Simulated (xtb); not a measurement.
# C4H4F (SMILES [CH2]C#CCF): GFN2-xTB

Aim: the electronic atomisation energy of C4H4F at GFN2-xTB, from 4 runs. 

Program for the calculation: xtb 6.7.1.

8 further runs of the same task are left out: 8 set aside as unsound or not needed.

## Step 1: The system as given

C4H4F has 9 atoms, charge 0, and is taken as a doublet. As SMILES, `[CH2]C#CCF`. Geometry: relaxed at GFN2-xTB.

Bond lengths: C1–C2 1.349 Å, C2–C3 1.223 Å, C3–C4 1.441 Å, C4–F5 1.380 Å, C1–H6 1.074 Å, C1–H7 1.074 Å, C4–H8 1.100 Å, C4–H9 1.100 Å. Some angles: C1–C2–C3 178.2°, C2–C3–C4 177.1°, C3–C4–F5 111.9°, C2–C1–H6 120.6°, C2–C1–H7 120.5°, C3–C4–H8 111.1°, C3–C4–H9 111.0°, F5–C4–H8 106.5°, F5–C4–H9 106.6°, H6–C1–H7 118.9°.

## Step 2: Energy and gradient at GFN2-xTB

File coord:

```
$coord
      2.228289457114      2.159484528916     -2.884591340196  c
      0.884883155117      0.883635935875     -1.133967955604  c
     -0.334179167879     -0.212934339723      0.495486189877  c
     -1.758749206928     -1.618285864085      2.341786408159  c
     -2.270411452432     -4.043295810772      1.532737962423  f
      2.881057552343      4.045544584860     -2.514091636202  h
      2.664967369992      1.303211827326     -4.671988795174  h
     -3.595563000064     -0.719362043861      2.712947516296  h
     -0.700294707264     -1.797961024014      4.121681650421  h
$end
```

The run is started by

```sh
$ xtb coord --grad --uhf 1 --gfn 2 --json --parallel 1 > coord.out 2> xtb.err
```

The log of the run:

```text
* xtb version 6.7.1
[...]
          :  # basis functions                  24          :
[...]
          :  # electrons                        27          :
[...]
          :  Hamiltonian                  GFN2-xTB          :
[...]
          :  net charge                          0          :
          :  unpaired electrons                  1          :
[...]
   *** convergence criteria satisfied after 11 iterations ***
[...]
         ::                     SUMMARY                     ::
         :::::::::::::::::::::::::::::::::::::::::::::::::::::
         :: total energy             -15.197977946212 Eh    ::
         :: gradient norm              0.000551862556 Eh/a0 ::
         :: HOMO-LUMO gap              3.911764489751 eV    ::
         ::.................................................::
         :: SCC energy               -15.439053908171 Eh    ::
         :: -> isotropic ES            0.016119435744 Eh    ::
         :: -> anisotropic ES         -0.000520515111 Eh    ::
         :: -> anisotropic XC          0.006019771543 Eh    ::
         :: -> dispersion             -0.003670184394 Eh    ::
         :: repulsion energy           0.241075961958 Eh    ::
         :: add. restraining           0.000000000000 Eh    ::
         :: total charge              -0.000000000000 e     ::
         :::::::::::::::::::::::::::::::::::::::::::::::::::::
[...]
        14        1.0000           -0.3312141              -9.0128 (HOMO)
        15                         -0.1874594              -5.1010 (LUMO)
[...]
          | TOTAL ENERGY              -15.197977946212 Eh   |
          | GRADIENT NORM               0.000551862556 Eh/α |
          | HOMO-LUMO GAP               3.911764489751 eV   |
           -------------------------------------------------
[...]
```

Standard error:

```text
normal termination of xtb
```

Run time: 0.038 s. Hardware: 1 thread of Intel Xeon Platinum 8488C (Sapphire Rapids), shared host.

## Step 3: The C atom: the energy at GFN2-xTB

File in.coord:

```
$coord angs
     0.0000000     0.0000000     0.0000000  C
$end
```

Run the same way, it converges to -1.79330 Eh (log not shown).

## Step 4: The F atom: the energy at GFN2-xTB

File coord:

```
$coord
      0.000000000000      0.000000000000      0.000000000000  f
$end
```

Run the same way, it converges to -4.61934 Eh (log not shown).

## Step 5: The H atom: the energy at GFN2-xTB

File xtb.inp:

```
$chrg 0
$spin 1
$end
```

File mol.xyz:

```xyz
1
H
H      0.00000000     0.00000000     0.00000000
```

Run the same way, it converges to -0.39348 Eh (log not shown).

## Step 6: What came out

Level: GFN2-xTB.

```
                                quantity         value
                  molecule: total energy  -15.19798 Eh
                 molecule: dipole moment        2.34 D
   molecule: HOMO energy (partly filled)      -9.01 eV
                   molecule: LUMO energy      -5.10 eV
             molecule: dispersion energy  -9.64 kJ/mol
      molecule: largest force on an atom    0.016 eV/Å
molecule: mean polarisability (D4 model)    46.7 bohr³
                    C atom: total energy   -1.79330 Eh
                   C atom: dipole moment        0.00 D
     C atom: HOMO energy (partly filled)     -12.88 eV
                     C atom: LUMO energy     -12.88 eV
  C atom: mean polarisability (D4 model)    12.3 bohr³
                    F atom: total energy   -4.61934 Eh
                   F atom: dipole moment        0.00 D
     F atom: HOMO energy (partly filled)     -15.75 eV
  F atom: mean polarisability (D4 model)     3.6 bohr³
                    H atom: total energy   -0.39348 Eh
                   H atom: dipole moment        0.00 D
     H atom: HOMO energy (partly filled)     -10.71 eV
  H atom: mean polarisability (D4 model)     5.0 bohr³
           electronic atomisation energy     49.838 eV
```

What this shows: The method runs without spin polarisation, so open shells lack the exchange term that lowers high spin: such energies come out too high. Taking the molecule apart into free atoms costs 49.84 eV (4809 kJ/mol), before zero-point energy and without spin-orbit coupling. Tight-binding and semi-empirical models aren't fitted to free atoms, so this value can be far from the true one.
